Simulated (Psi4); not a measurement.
# One shape, several levels: Be2H2F2 ((HBe-mu-F)2)

Aim: a comparison of 3 runs (HF/def2-SVP, PBE0/def2-SVP, MP2/pcseg-2) of Be2H2F2 ((HBe-mu-F)2). 

Program for the calculation: Psi4 1.11.

5 further runs of the same task are left out: 5 set aside as unsound or not needed.

## 1. The system as given

Be2H2F2 has 6 atoms, charge 0, and is taken as a singlet. Geometry: a GFN2-xTB relaxation, a rough one for these elements and not checked as a minimum.

Bond lengths: Be1–F3 1.546 Å, F3–Be4 1.547 Å, Be1–F6 1.547 Å, Be4–F6 1.547 Å, Be1–H2 1.276 Å, Be4–H5 1.276 Å. Angles: Be1–F3–Be4 88.3°, F3–Be1–F6 91.7°, F3–Be4–F6 91.7°, Be1–F6–Be4 88.3°, H2–Be1–F3 134.1°, H2–Be1–F6 134.2°, F3–Be4–H5 134.1°, H5–Be4–F6 134.2°.

## 2. Energy and forces at HF/def2-SVP (run 1)

File run.py:

```python
import psi4

psi4.set_memory('1600 MB')
psi4.set_num_threads(1)
psi4.set_output_file('be2f2h2.out', False)

mol = psi4.geometry("""
0 1
Be     0.765320     0.271580    -0.708070
H      1.671180     0.592080    -1.547800
F     -0.490990    -0.628020    -0.771430
Be    -0.764440    -0.272490     0.708840
H     -1.671850    -0.593170     1.546870
F      0.490770     0.630020     0.771600
units angstrom
symmetry c1
""")

psi4.set_options({
    'puream': True,
    'e_convergence': 1e-09,
    'd_convergence': 1e-08,
    'scf_type': 'pk',
})

energy_value, wavefunction = psi4.gradient('hf/def2-SVP', return_wfn=True)
psi4.oeprop(wavefunction, 'WIBERG_LOWDIN_INDICES', 'LOWDIN_CHARGES', 'MAYER_INDICES', title='HF')
print('gradient / Eh bohr^-1')
print(energy_value.np.round(6))
print(f'energy = {wavefunction.energy():.10f} Eh')
```

Command:

```console
$ python run.py
```

be2f2h2.out:

```text
[...]
  Running in c1 symmetry.
[...]
  Nuclear repulsion =   84.484928936008231
[...]
  Multiplicity = 1
[...]
  Nalpha       = 14
  Nbeta        = 14
[...]
    Number of basis functions: 56
[...]
   @RHF iter   1:  -229.24297834508963   -1.20061e+00   7.00633e-03 DIIS/ADIIS
[...]
   @RHF iter   9:  -229.29609192143451   -8.04334e-12   8.59986e-09 DIIS
[...]
    Orbital Energies [Eh]
    ---------------------
    Doubly Occupied:
       1A    -26.340879     2A    -26.340790     3A     -4.736945
       4A     -4.736609     5A     -1.641385     6A     -1.600713
       7A     -0.814028     8A     -0.769500     9A     -0.754917
      10A     -0.740165    11A     -0.699749    12A     -0.689580
      13A     -0.475585    14A     -0.464316
[...]
  @RHF Final Energy:  -229.29609192143451
   => Energetics <=
    Nuclear Repulsion Energy =             84.4849289360082309
    One-Electron Energy =                -485.9517208632458960
    Two-Electron Energy =                 172.1707000058031269
    Total Energy =                       -229.2960919214345097
[...]
  -Total Gradient:
     Atom            X                  Y                   Z
    ------   -----------------  -----------------  -----------------
       1       -0.010760761462    -0.003996380248     0.009966403138
       2       -0.013624759906    -0.004811200642     0.012556340073
       3        0.003090120266     0.004081174083     0.004779819532
       4        0.010779075955     0.003601558025    -0.009941625676
       5        0.013548650630     0.004860049958    -0.012595261983
       6       -0.003032325484    -0.003735201177    -0.004765675083
[...]
```

The script printed:

```text
gradient / Eh bohr^-1
[[-0.010761 -0.003996  0.009966]
 [-0.013625 -0.004811  0.012556]
 [ 0.00309   0.004081  0.00478 ]
 [ 0.010779  0.003602 -0.009942]
 [ 0.013549  0.00486  -0.012595]
 [-0.003032 -0.003735 -0.004766]]
energy = -229.2960919214 Eh
```

It took 2.1 s on 1 thread of AMD EPYC 9R45 (Zen 5), shared host; peak memory 0.2 GiB.

## 3. A single-point energy at PBE0/def2-SVP (run 2)

File calc.in:

```
memory 1.6 GB

molecule m {
  Be     1.44624520     0.51321182    -1.33805838
  H      3.15807250     1.11886904    -2.92491810
  F     -0.92783663    -1.18678580    -1.45779142
  Be    -1.44458224    -0.51493147     1.33951347
  H     -3.15933862    -1.12092885     2.92316065
  F      0.92742089     1.19056525     1.45811268
  units bohr
  symmetry c1
}

set {
  basis def2-SVP
  puream true
  e_convergence 1e-09
  d_convergence 1e-08
  scf_type pk
  dft_radial_points 99
  dft_spherical_points 590
}

e, wfn = energy("pbe0", return_wfn=True)
```

Command:

```console
$ psi4 -n 1 calc.in calc.out
```

calc.out:

```text
[...]
  Running in c1 symmetry.
[...]
  Nuclear repulsion =   84.484928976527712
[...]
  Multiplicity = 1
[...]
  Nalpha       = 14
  Nbeta        = 14
[...]
    Number of basis functions: 56
[...]
   @RKS iter   1:  -230.01418751155074   -7.13560e-01   9.08679e-03 DIIS/ADIIS
[...]
   @RKS iter   9:  -230.10576245691448   -7.38964e-13   3.37348e-09 DIIS
[...]
  @RKS Final Energy:  -230.10576245691448
   => Energetics <=
    Nuclear Repulsion Energy =             84.4849289765277121
    One-Electron Energy =                -485.8698013154281625
    Two-Electron Energy =                 191.9579081656061135
    DFT Exchange-Correlation Energy =     -20.6787982836201572
    Empirical Dispersion Energy =           0.0000000000000000
    VV10 Nonlocal Energy =                  0.0000000000000000
    Total Energy =                       -230.1057624569144764
[...]
 Multipole Moments:
 ------------------------------------------------------------------------------------
     Multipole            Electronic (a.u.)      Nuclear  (a.u.)        Total (a.u.)
 ------------------------------------------------------------------------------------
 L = 1.  Multiply by 2.5417464519 to convert [e a0] to [Debye]
 Dipole X            :          0.0025166           -0.0011602            0.0013564
 Dipole Y            :         -0.0011688           -0.0010866           -0.0022555
 Dipole Z            :          0.0029628           -0.0014625            0.0015003
 Magnitude           :                                                    0.0030295
[...]
```

Run time: 6.6 s. Hardware: 1 thread of AMD EPYC 9R45 (Zen 5), shared host; peak memory 0.69 GiB.

## 4. A single-point energy at MP2/pcseg-2 (run 3)

File calc.py:

```python
import psi4

psi4.set_memory(1600000000)
psi4.set_num_threads(1)
psi4.core.set_output_file('psi4.out', False)

mol = psi4.geometry("""
Be     0.765320     0.271580    -0.708070
H      1.671180     0.592080    -1.547800
F     -0.490990    -0.628020    -0.771430
Be    -0.764440    -0.272490     0.708840
H     -1.671850    -0.593170     1.546870
F      0.490770     0.630020     0.771600
symmetry c1
""")

options = {'puream': True, 'e_convergence': 1e-09, 'd_convergence': 1e-08, 'scf_type': 'pk', 'num_frozen_docc': 2, 'mp2_type': 'conv'}
psi4.set_options(options)

e, wfn = psi4.energy("mp2/pcseg-2", return_wfn=True)
print('E =', round(e, 9))
```

Command:

```console
$ python calc.py
```

psi4.out:

```text
[...]
  Running in c1 symmetry.
[...]
  Nuclear repulsion =   84.484928936008231
[...]
  Multiplicity = 1
[...]
  Nalpha       = 14
  Nbeta        = 14
[...]
    Number of basis functions: 118
[...]
   @RHF iter   1:  -229.52730997687709   -1.28453e+00   3.77279e-03 DIIS/ADIIS
[...]
   @RHF iter  10:  -229.58797671071977   -1.76215e-12   1.26786e-09 DIIS
[...]
  @RHF Final Energy:  -229.58797671071977
   => Energetics <=
    Nuclear Repulsion Energy =             84.4849289360082309
    One-Electron Energy =                -486.7612646573506936
    Two-Electron Energy =                 172.6883590106226620
    Total Energy =                       -229.5879767107197722
[...]
 Multipole Moments:
 ------------------------------------------------------------------------------------
     Multipole            Electronic (a.u.)      Nuclear  (a.u.)        Total (a.u.)
 ------------------------------------------------------------------------------------
 L = 1.  Multiply by 2.5417464519 to convert [e a0] to [Debye]
 Dipole X            :          0.0026873           -0.0011602            0.0015271
 Dipole Y            :         -0.0014420           -0.0010866           -0.0025286
 Dipole Z            :          0.0031186           -0.0014625            0.0016561
 Magnitude           :                                                    0.0033865
[...]
	SCS-MP2 Total Energy (a.u.)        :  -230.18338921213419
	SOS-MP2 Total Energy (a.u.)        :  -230.13423427225442
	SCSN-MP2 Total Energy (a.u.)       :  -229.84751479328497
[...]
	SOS-PI-MP2 Total Energy (a.u.)     :  -230.22527719917684
[...]
	MP2 Total Energy (a.u.)            :  -230.19065616497130
[...]
```

Standard output:

```text
E = -230.190656165
```

Run time: 9 s. Hardware: 1 thread of AMD EPYC 9R45 (Zen 5), shared host; peak memory 0.98 GiB.

## 5. Overview of the runs

| run | level | task | properties | energy (Eh) | dipole moment (D) | HOMO energy (eV) | LUMO energy (eV) | wall time |
| --- | --- | --- | --- | --- | --- | --- | --- | --- |
| 1 | HF/def2-SVP | gradient | (wiberg, lowdin, mayer) | -229.296092 | 0.01 | -12.63 | 2.32 | 2.1 s |
| 2 | PBE0/def2-SVP | energy | – | -230.105762 | 0.01 | -9.08 | -0.29 | 6.6 s |
| 3 | MP2/pcseg-2 | energy | – | -230.190656 | – | -12.55 | 1.76 | 9 s |

## 6. Outcome

```
                                          quantity          value
                               run 3: total energy  -230.19066 Eh
        run 3: HOMO energy (Hartree–Fock orbitals)      -12.55 eV
        run 3: LUMO energy (Hartree–Fock orbitals)        1.76 eV
      run 3: HOMO–LUMO gap (Hartree–Fock orbitals)       14.31 eV
run 3: correlation energy (2 core orbitals frozen)     -602.7 mEh
```

All runs together took 18 s, the longest 9 s.
